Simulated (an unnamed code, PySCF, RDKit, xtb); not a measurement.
# SbBr3: a search for the lowest isomer, part 2 of 2

Only the formula SbBr3 is given. Aim: find the structure of lowest free energy at 298.15 K, then its properties.

xtb, the unnamed code and PySCF; isolated molecules.

## (14) Frequencies after a tight-binding relaxation (GFN2-xTB)

The input, start.xyz:

```xyz
4
c163a
Br    -1.334659     1.223429    -2.190886
Br     1.408240    -1.376857    -2.904862
Br     0.442845    -0.546697     0.724914
Sb     1.008433     0.642608    -1.434864
```

The run is started by

```bash
$ xtb start.xyz --gfn 2 --ohess tight
```

Standard output (excerpt; [...] marks lines left out):

```text
* xtb version 6.7.1
[...]
          :  # basis functions                  40          :
[...]
          :  # electrons                        26          :
[...]
          :  Hamiltonian                  GFN2-xTB          :
[...]
          :  net charge                          0          :
          :  unpaired electrons                  0          :
[...]
   *** convergence criteria satisfied after 12 iterations ***
[...]
   *** GEOMETRY OPTIMIZATION CONVERGED AFTER 7 ITERATIONS ***
[...]
   *** convergence criteria satisfied after 3 iterations ***
[...]
         ::                     SUMMARY                     ::
         :::::::::::::::::::::::::::::::::::::::::::::::::::::
         :: total energy             -14.629125465348 Eh    ::
         :: gradient norm              0.000326355410 Eh/a0 ::
         :: HOMO-LUMO gap              3.871228379118 eV    ::
         ::.................................................::
         :: SCC energy               -14.633590100143 Eh    ::
         :: -> isotropic ES            0.032362845265 Eh    ::
         :: -> anisotropic ES          0.008415599452 Eh    ::
         :: -> anisotropic XC         -0.018125977698 Eh    ::
         :: -> dispersion             -0.005581703843 Eh    ::
         :: repulsion energy           0.004464634795 Eh    ::
         :: add. restraining           0.000000000000 Eh    ::
         :: total charge               0.000000000000 e     ::
         :::::::::::::::::::::::::::::::::::::::::::::::::::::
[...]
        13        2.0000           -0.4472912             -12.1714 (HOMO)
        14                         -0.3050262              -8.3002 (LUMO)
[...]
     #   Z          covCN         q      C6AA      α(0)
     1  35          0.848    -0.154   189.084    22.170
     2  35          0.848    -0.155   189.101    22.171
     3  35          0.848    -0.155   189.102    22.171
     4  51          2.518     0.463   356.387    36.071
[...]
molecular dipole:
                 x           y           z       tot (Debye)
 q only:        0.792       0.834       0.020
   full:        1.881       1.972       0.049       6.929
molecular quadrupole (traceless):
[...]
          | TOTAL ENERGY              -14.629125465348 Eh   |
          | TOTAL ENTHALPY            -14.619400514698 Eh   |
          | TOTAL FREE ENERGY         -14.662498189238 Eh   |
          | GRADIENT NORM               0.000326333423 Eh/α |
[...]
```

## (15) Electronic excitations (TD-PBE0/def2-SVPD)

An in-house driver calls PySCF's response routines at TD-PBE0/def2-SVPD; it has no typed input.

Standard output:

```text
coarse grid: 30024 points
cycle   1  E = -7958.1447019820  dE = -2.565e+01  |g| = 3.233e+00  |ddm| = 1.162e+01
cycle   2  E = -7952.5219572736  dE =  5.623e+00  |g| = 6.147e+00  |ddm| = 1.674e+01
cycle   3  E = -7960.7075681162  dE = -8.186e+00  |g| = 9.614e-01  |ddm| = 1.483e+01
cycle   4  E = -7960.9964482602  dE = -2.889e-01  |g| = 4.048e-01  |ddm| = 1.920e+00
cycle   5  E = -7961.0342809579  dE = -3.783e-02  |g| = 7.557e-02  |ddm| = 5.741e-01
cycle   6  E = -7961.0347390691  dE = -4.581e-04  |g| = 1.478e-02  |ddm| = 7.417e-02
cycle   7  E = -7961.0348039768  dE = -6.491e-05  |g| = 4.241e-03  |ddm| = 2.315e-02
cycle   8  E = -7961.0348101184  dE = -6.142e-06  |g| = 1.081e-03  |ddm| = 7.113e-03
final grid: 53272 points
cycle   9  E = -7961.0347046189  dE =  1.208e-07  |g| = 1.510e-03  |ddm| = 3.751e-03
cycle  10  E = -7961.0347036302  dE =  9.887e-07  |g| = 2.358e-03  |ddm| = 5.221e-03
cycle  11  E = -7961.0347053675  dE = -1.737e-06  |g| = 1.977e-04  |ddm| = 3.153e-03
cycle  12  E = -7961.0347053800  dE = -1.256e-08  |g| = 1.886e-05  |ddm| = 2.486e-04
cycle  13  E = -7961.0347053802  dE = -1.237e-10  |g| = 4.348e-06  |ddm| = 3.736e-05
converged SCF energy = -7961.0347053802

Static polarisability (au): isotropic 112.432, principal 88.996 124.147 124.153

Singlet excitations
state   eV       nm        f      main configurations
  1   4.4956    275.8   0.03188   H->L 0.98
  2   4.6331    267.6   0.00000   H-1->L 0.97
  3   4.6795    265.0   0.00315   H->L+1 0.55, H-2->L 0.39
  4   4.6797    264.9   0.00315   H->L+2 0.55, H-3->L 0.39
  5   4.8691    254.6   0.00000   H-1->L+1 0.71
  6   4.8693    254.6   0.00000   H-1->L+2 0.71
  7   4.9939    248.3   0.00440   H-2->L+1 0.49, H-3->L+2 0.47
  8   5.0054    247.7   0.01119   H-3->L+2 0.28, H-2->L 0.26, H-2->L+1 0.26

Triplet excitations (Tamm-Dancoff, eV): 3.8928 3.9742 3.9745
```

The roots found:

```csv
excited state,energy (eV),strength
1,4.496,0.0319
2,4.633,0.0000
3,4.679,0.0032
4,4.680,0.0032
5,4.869,0.0000
6,4.869,0.0000
7,4.994,0.0044
8,5.005,0.0112
```

## (16) The cation at the same geometry (PBE0/def2-TZVPD)

The input, input.yaml:

```yaml
crystal:
  periodic: [false, false, false]
  atoms:
    - {symbol: Br, position_ang: [-1.334659, 1.223429, -2.190886]}
    - {symbol: Br, position_ang: [1.408240, -1.376857, -2.904862]}
    - {symbol: Br, position_ang: [0.442845, -0.546697, 0.724914]}
    - {symbol: Sb, position_ang: [1.008433, 0.642608, -1.434864]}
basis:
  gaussian:
    orbitals: def2-TZVPD
total_charge: 1
magnetization:
  spin_polarized: true
  initial_magnetization: 1
hamiltonian:
  xc: pbe0
```

The run is started by

```bash
$ dft run input.yaml --threads 2 --pin off --max-ram 4350MiB --events-out events.jsonl --progress --plain --runs-dir runs
```

Standard output:

```text
Warning: RAYON_NUM_THREADS=2 ignored (pool sized by the plan → 2); use --threads N
[... 2 set-up lines as earlier in the session ...]
  parameter a = 0.25
  parameter kappa = 0.804
  parameter beta = 0.06672455060314922
  exchange = (1 - a)*pbe_x(kappa = kappa, mu = beta*pi^2/3) + a*exact_x
  correlation = pbe_c(beta = beta)
1591 factors; integrals over basis functions are off by at most 7.3e-4 eV
mean field evaluation 1: about -216643.6279 eV, gradient 2.0e1 eV
mean field evaluation 2: about -216638.0758 eV, gradient 4.0e1 eV
mean field evaluation 4: about -216646.3186 eV, gradient 2.3e0 eV
mean field evaluation 8: about -216646.4396 eV, gradient 2.0e-1 eV
mean field evaluation 16: about -216646.4399 eV, gradient 5.8e-4 eV
mean field evaluation 32: about -216646.0663 eV, gradient 3.6e-1 eV
mean field -216646.43986982 eV, -7961.6098169848 hartree, gradient 8.8e-6 eV, S^2 0.764096; 8 other end points of the search recorded, 0 dependent functions left out
reference -216646.43990943 eV, -7961.6098184405 hartree; 64, 63 occupied and 163, 164 virtual orbitals, 1591 factors
Total energy: -216646.43990943 eV, -7961.6098184405 hartree
```

Wall time 85 s (2 threads of Arm Neoverse V1, shared host); peak memory 1.2 GiB.

Difference from the parent: 9.95 eV.

## (17) The anion at the same geometry (PBE0/def2-TZVPD)

The input, input.yaml:

```yaml
crystal:
  periodic: [false, false, false]
  atoms:
    - symbol: Br
      position_ang: [-1.334659, 1.223429, -2.190886]
    - symbol: Br
      position_ang: [1.408240, -1.376857, -2.904862]
    - symbol: Br
      position_ang: [0.442845, -0.546697, 0.724914]
    - symbol: Sb
      position_ang: [1.008433, 0.642608, -1.434864]
basis:
  gaussian: {orbitals: def2-TZVPD}
scf: {lower_state_search: "off"}
total_charge: -1
magnetization: {spin_polarized: true, initial_magnetization: 1}
hamiltonian: {xc: pbe0}
```

The run is started by

```bash
$ dft run input.yaml --threads 2 --pin off --max-ram 4350MiB --events-out events.jsonl --progress --plain --runs-dir runs
```

Standard output (excerpt; [...] marks lines left out):

```text
Warning: RAYON_NUM_THREADS=2 ignored (pool sized by the plan → 2); use --threads N
[... 2 set-up lines as earlier in the session ...]
[...]
1591 factors; integrals over basis functions are off by at most 7.3e-4 eV
[...]
mean field -216657.34053226 eV, -7962.0104089407 hartree, gradient 6.3e-6 eV, S^2 0.752727; 0 other end points of the search recorded, 0 dependent functions left out
reference -216657.34057423 eV, -7962.0104104830 hartree; 65, 64 occupied and 162, 163 virtual orbitals, 1591 factors
Total energy: -216657.34057423 eV, -7962.0104104830 hartree
Checks for a lower state left out: stability, starts, cluster_reference, orbital_swaps, neighbouring_geometries, increment
```

It took 18 s on 2 threads of Arm Neoverse V1, shared host; peak memory 0.85 GiB.

Parent less the species with the added electron: 0.95 eV.

## (18) The triplet at the same geometry (PBE0/def2-TZVPD)

Edit input.yaml of step 17 so:

```diff
@@ -12,6 +12,8 @@
 basis:
-  gaussian: {orbitals: def2-TZVPD}
-scf: {lower_state_search: "off"}
-total_charge: -1
-magnetization: {spin_polarized: true, initial_magnetization: 1}
-hamiltonian: {xc: pbe0}
+  gaussian:
+    orbitals: def2-TZVPD
+magnetization:
+  spin_polarized: true
+  initial_magnetization: 2
+hamiltonian:
+  xc: pbe0
```

The run is started by

```bash
$ dft run input.yaml --threads 2 --pin off --max-ram 4350MiB --events-out events.jsonl --progress --plain --runs-dir runs
```

Standard output (excerpt; [...] marks lines left out):

```text
Warning: RAYON_NUM_THREADS=2 ignored (pool sized by the plan → 2); use --threads N
[... 2 set-up lines as earlier in the session ...]
[...]
1591 factors; integrals over basis functions are off by at most 7.3e-4 eV
[...]
mean field -216652.40604784 eV, -7961.8290699829 hartree, gradient 2.7e-6 eV, S^2 2.005819; 12 other end points of the search recorded, 0 dependent functions left out
reference -216652.40609840 eV, -7961.8290718408 hartree; 65, 63 occupied and 162, 164 virtual orbitals, 1591 factors
Total energy: -216652.40609840 eV, -7961.8290718408 hartree
```

It took 5 min on 2 threads of Arm Neoverse V1, shared host; peak memory 1.4 GiB.

It lies 3.99 eV above the singlet.

## (19) Outcome

This closing draws on all 2 parts.

```
                                                     quantity                                                                   value
                                       lowest structure found                                        [Br][Sb]([Br])[Br], singlet, C3v
                                                next finalist                 [Br].[Br][Sb][Br] ‡, triplet, 58.0 kcal/mol higher in G
                    share at equilibrium, among the finalists                                                                 100.0 %
                                                       funnel  17 starts, 1 minima at GFN2-xTB, 2 screening runs, 2 relaxed, 2 ranked
harmonic wavenumbers, lowest and highest (r2SCAN-D4/def2-SVP)                                                         73 and 253 cm⁻¹
                          rotational constants, same geometry                                          0.02376, 0.02376, 0.01426 cm⁻¹
                              dipole moment (PBE0/def2-TZVPD)                                                                  2.28 D
                                HOMO energy (PBE0/def2-TZVPD)                                                                -8.20 eV
                                LUMO energy (PBE0/def2-TZVPD)                                                                -2.49 eV
                              HOMO–LUMO gap (PBE0/def2-TZVPD)                                                                 5.71 eV
                        lowest excitation (TD-PBE0/def2-SVPD)                                                     4.50 eV (f = 0.032)
          lowest triplet excitation, same level, Tamm-Dancoff                                                                 3.89 eV
                                   vertical ionisation energy                                                                 9.95 eV
                                   vertical electron affinity                                                                 0.95 eV
                                vertical triplet less singlet                                                                +3.99 eV
```

`[Br][Sb]([Br])[Br]` comes out lowest. Spin-orbit coupling, which matters for elements this heavy, is left out. The search is not exhaustive (a finite list of starts, one conformer a finalist), so a lower isomer can't be ruled out.

‡ marks the bonded skeleton alone, with all bonds drawn single: no Lewis structure was assigned that passes a check against the bond lengths.
